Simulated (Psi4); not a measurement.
# InSiH4F (SMILES [F][InH][SiH3]): BHLYP/def2-SVP (core potential)

Aim: the vertical singlet–triplet gap of InSiH4F at BHLYP/def2-SVP (core potential), from 2 runs. 

Program for the calculation: Psi4 1.11.

2 further runs of the same task are left out: 2 set aside as unsound or not needed. Runs told in other sessions of the task aren't counted.

**1. The molecule**

The species is InSiH4F (7 atoms), meant as a singlet with charge 0. SMILES: `[F][InH][SiH3]`. Geometry: relaxed at PBE0-D4/def2-TZVP.

Bond lengths: F1–In2 1.968 Å, In2–Si3 2.558 Å, In2–H4 1.714 Å, Si3–H5 1.486 Å, Si3–H6 1.486 Å, Si3–H7 1.487 Å. Angles: F1–In2–Si3 109.2°, F1–In2–H4 109.4°, Si3–In2–H4 141.4°, In2–Si3–H5 109.2°, In2–Si3–H6 109.1°, In2–Si3–H7 111.4°, H5–Si3–H6 109.2°, H5–Si3–H7 109.0°, H6–Si3–H7 109.0°.

**2. Energy and forces at BHLYP/def2-SVP (core potential)**

File fh4insi.in:

```
memory 2200 MB

molecule mol {
  0 1
  F     -0.196000    -2.340000     1.298800
  In    -0.756000    -1.164900    -0.176800
  Si     0.528000     1.043100    -0.028600
  H     -1.937800    -1.965900    -1.125300
  H      1.986000     0.765900    -0.108800
  H      0.226000     1.696000     1.272200
  H      0.149800     1.965800    -1.131400
  units angstrom
  symmetry c1
  no_reorient
  no_com
}

set basis def2-SVP
set reference rks
set puream true
set e_convergence 1e-09
set d_convergence 1e-08
set scf_type pk
set dft_radial_points 99
set dft_spherical_points 590

energy_value, wavefunction = gradient("bhhlyp", return_wfn=True)
```

Run with:

```bash
psi4 fh4insi.in fh4insi.out -n 1
```

fh4insi.out:

```text
[...]
    !!!  WARNING: ECP capability is in beta. Please check occupations closely.  !!!
[...]
  Running in c1 symmetry.
[...]
  Nuclear repulsion =  168.681564706163954
[...]
  Multiplicity = 1
[...]
  Nalpha       = 24
  Nbeta        = 24
[...]
    Number of basis functions: 78
[...]
   @RKS iter   1:  -581.47704114809846   -1.43979e+00   6.57406e-03 DIIS/ADIIS
[...]
   @RKS iter  11:  -581.58716438598503   -1.93268e-12   2.48919e-09 DIIS
[...]
    Orbital Energies [Eh]
    ---------------------
    Doubly Occupied:
       1A    -67.143836     2A    -25.203344     3A     -5.624711
       4A     -4.967767     5A     -3.891642     6A     -3.891000
       7A     -3.890984     8A     -3.321226     9A     -3.311412
      10A     -3.310675    11A     -1.198205    12A     -0.895001
      13A     -0.890457    14A     -0.888977    15A     -0.884665
      16A     -0.881668    17A     -0.626577    18A     -0.492763
      19A     -0.427590    20A     -0.423698    21A     -0.418811
      22A     -0.415873    23A     -0.393963    24A     -0.325163
[...]
  @RKS Final Energy:  -581.58716438598503
   => Energetics <=
    Nuclear Repulsion Energy =            168.6815647061639538
    One-Electron Energy =               -1214.7667295142239254
    Two-Electron Energy =                 490.1988817670492153
    DFT Exchange-Correlation Energy =     -25.7008813449742810
    Empirical Dispersion Energy =           0.0000000000000000
    VV10 Nonlocal Energy =                  0.0000000000000000
    Total Energy =                       -581.5871643859850337
[...]
 Multipole Moments:
 ------------------------------------------------------------------------------------
     Multipole            Electronic (a.u.)      Nuclear  (a.u.)        Total (a.u.)
 ------------------------------------------------------------------------------------
 L = 1.  Multiply by 2.5417464519 to convert [e a0] to [Debye]
 Dipole X            :         18.3255436          -18.5646695           -0.2391258
 Dipole Y            :         54.6620154          -53.7772592            0.8847563
 Dipole Z            :        -13.1337984           12.2505276           -0.8832709
 Magnitude           :                                                    1.2728481
[...]
  -Total Gradient:
     Atom            X                  Y                   Z
    ------   -----------------  -----------------  -----------------
       1        0.000318840921     0.000558867880     0.000023863334
       2        0.000189815466     0.002523798962    -0.001416338386
       3       -0.001994354694    -0.004340263152     0.000298341990
       4        0.000885226289     0.000305359824     0.000902031405
       5        0.001683510509    -0.000473639996    -0.000094129819
       6       -0.000448138143     0.000667937244     0.001597764346
       7       -0.000646050904     0.000825900497    -0.001370534408
[...]
```

Wall time 9.9 s (1 thread of Intel Xeon 6975P-C (Granite Rapids), shared host); peak memory 0.95 GiB.

**3. The triplet at the same level**

File calc.dat:

```
memory 2200 MB

molecule {
  0 3
  F     -0.196000    -2.340000     1.298800
  In    -0.756000    -1.164900    -0.176800
  Si     0.528000     1.043100    -0.028600
  H     -1.937800    -1.965900    -1.125300
  H      1.986000     0.765900    -0.108800
  H      0.226000     1.696000     1.272200
  H      0.149800     1.965800    -1.131400
  symmetry c1
}

set globals {
  basis def2-SVP
  reference uks
  puream true
  e_convergence 1e-09
  d_convergence 1e-08
  scf_type pk
  dft_radial_points 99
  dft_spherical_points 590
  maxiter 100
}

E, wfn = gradient("bhhlyp", return_wfn=True)
oeprop(wfn, "MULLIKEN_CHARGES", "QUADRUPOLE", "MAYER_INDICES", title="BHHLYP")
print_variables()
```

Run with:

```bash
psi4 -i calc.dat -o calc.out -n 1
```

calc.out (excerpt; [...] marks lines left out):

```text
[...]
    !!!  WARNING: ECP capability is in beta. Please check occupations closely.  !!!
[...]
  Running in c1 symmetry.
[...]
  Nuclear repulsion =  168.681564706163954
[...]
  Multiplicity = 3
[...]
  Nalpha       = 25
  Nbeta        = 23
[...]
    Number of basis functions: 78
[...]
   @UKS iter   1:  -581.31575409905201   -1.25743e+00   6.59048e-03 ADIIS/DIIS
[...]
   @UKS iter  17:  -581.42575157914280   -3.06954e-12   6.84947e-09 DIIS
[...]
   @S^2 Observed:                2.010820335E+00
[...]
  @UKS Final Energy:  -581.42575157914280
   => Energetics <=
    Nuclear Repulsion Energy =            168.6815647061639538
    One-Electron Energy =               -1213.7264066623395138
    Two-Electron Energy =                 489.2759858071143526
    DFT Exchange-Correlation Energy =     -25.6568954300816365
    Empirical Dispersion Energy =           0.0000000000000000
    VV10 Nonlocal Energy =                  0.0000000000000000
    Total Energy =                       -581.4257515791427977
  UHF NO Occupations:
  HONO-2 :   23  A 1.9962394
  HONO-1 :   24  A 1.0000000
[...]
  -Total Gradient:
     Atom            X                  Y                   Z
    ------   -----------------  -----------------  -----------------
       1       -0.004427466456    -0.004188229158    -0.002784045294
       2        0.009960323250     0.023137333899    -0.002685431716
       3       -0.014221980567    -0.027498097421     0.000274864653
       4        0.001604194673    -0.007367165487     0.006884572540
       5        0.001678470309     0.003634404263    -0.001534132677
       6        0.000590420584     0.004061635381    -0.000705881387
       7        0.004805123114     0.008288449109     0.000491098944
[...]
 Multipole Moments:
 ------------------------------------------------------------------------------------
     Multipole            Electronic (a.u.)      Nuclear  (a.u.)        Total (a.u.)
 ------------------------------------------------------------------------------------
[...]
```

Run time: 18 s. Hardware: 1 thread of Intel Xeon 6975P-C (Granite Rapids), shared host; peak memory 0.95 GiB.

**4. What came out**

Level: BHLYP/def2-SVP (core potential).

| quantity | value |
| --- | --- |
| singlet: total energy | -581.58716 Eh |
| singlet: dipole moment | 3.24 D |
| singlet: HOMO energy | -8.85 eV |
| singlet: LUMO energy | -1.29 eV |
| singlet: HOMO–LUMO gap | 7.56 eV |
| singlet: largest force on an atom | 0.246 eV/Å |
| triplet: total energy | -581.42575 Eh |
| triplet: dipole moment | 4.56 D |
| triplet: HOMO energy (highest over α and β) | -4.47 eV |
| triplet: ⟨S²⟩ | 2.011 |
| triplet: largest force on an atom | 1.592 eV/Å |
| vertical energy of the triplet above the singlet | 4.392 eV |

In words: At this shape the triplet lies 4.39 eV (424 kJ/mol) above the singlet. With no_com the log's rotational constants are taken about the origin, not the centre of mass, so they aren't the molecule's. Mulliken charges (triplet) run from -0.49 on F1 to +0.39 on Si3.
